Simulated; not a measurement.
This script for an atomisation energy of C2H6Si2, SMILES C=C[Si][SiH3] with the program through its Python package holds a mistake.

`c2h6si2.xyz`
```text
10

C     2.34910   -0.39390   -0.43220
C     1.04630   -0.44320   -0.15460
Si    0.01390    1.08810   -0.15680
Si   -2.09550    0.56270    0.35570
H     2.83750    0.54720   -0.66680
H     2.93940   -1.30440   -0.42610
H     0.57880   -1.39490    0.07700
H    -2.61690   -0.38590   -0.63950
H    -2.91930    1.78070    0.35450
H    -4.48496   -0.11897    3.55046
```

`tae_c2h6si2.py`
```python
"""Energy to split C2H6Si2 into its atoms."""

from collections import Counter

import dft as az


def energy_of(molecule, charge=0, unpaired=0):
    calc = molecule.calculation().basis(gaussian="cc-pVTZ").functional("hf")
    if charge:
        calc = calc.charge(charge)
    if unpaired:
        calc = calc.spin("collinear", total=unpaired)
    return calc.run(threads=1, pin="off").report["free_energy_ev"]

system = az.Crystal.molecule_from_extxyz("c2h6si2.xyz")

# unpaired electrons of the ground-state atoms
unpaired = {"C": 2, "Si": 2, "H": 1}
counts = Counter(site.symbol for site in system.cartesian_sites)
atom_energy = {s: energy_of(az.Crystal.molecule().atom(s, (0, 0, 0)), 0, unpaired[s]) for s in counts}
whole = energy_of(system, 0, 2)
for s, e in atom_energy.items():
    print(f"{s:2s} x{counts[s]}  {e:14.5f} eV")
print(f"C2H6Si2: {whole:.5f} eV")
split = sum(counts[s] * e for s, e in atom_energy.items()) - whole
print(f"atomisation energy (no zero-point term): {split:.3f} eV, {split / sum(counts.values()):.3f} eV an atom")
```

```console
$ python tae_c2h6si2.py
C  x2     -1025.63982 eV
Si x2     -7860.18382 eV
H  x6       -13.60052 eV
C2H6Si2: -17876.65017 eV
atomisation energy (no zero-point term): 23.400 eV, 2.340 eV an atom
```

No error stopped it. What is wrong with the input all the same?

The fault: one atom is pulled far from the rest. The change:

```diff
--- c2h6si2.xyz
+++ c2h6si2.xyz
@@ -12 +12 @@
-H    -4.48496   -0.11897    3.55046
+H    -2.13330   -0.05660    1.68880
```

The mended script runs so:

Running `python tae_c2h6si2.py` prints:
```text
C  x2     -1025.63982 eV
Si x2     -7860.18382 eV
H  x6       -13.60052 eV
C2H6Si2: -17879.33295 eV
atomisation energy (no zero-point term): 26.083 eV, 2.608 eV an atom
```

Caveats:
- Total energies depend on the basis set; only differences at equal settings carry meaning.
- The geometry is a force-field or estimated start, not a minimum of this method, and the basis set is short of its limit. All parts are taken at fixed geometry, without zero-point energy.
- The run takes the species as open-shell (spin multiplicity 3), which needn't be its ground state.
- The expectation value of S² is noticeably off S(S+1) in at least one run, so that state is spin-contaminated.
- Hartree-Fock leaves correlation out, so bond, atomisation and ionisation energies come out well too low.
- For Al to Cl the sets with a tight d function, cc-pV(X+d)Z, are usual.
- Hardware and time: 12 s on 1 thread of Arm Neoverse V2, with other jobs on the host, peak memory 0.64 GiB.
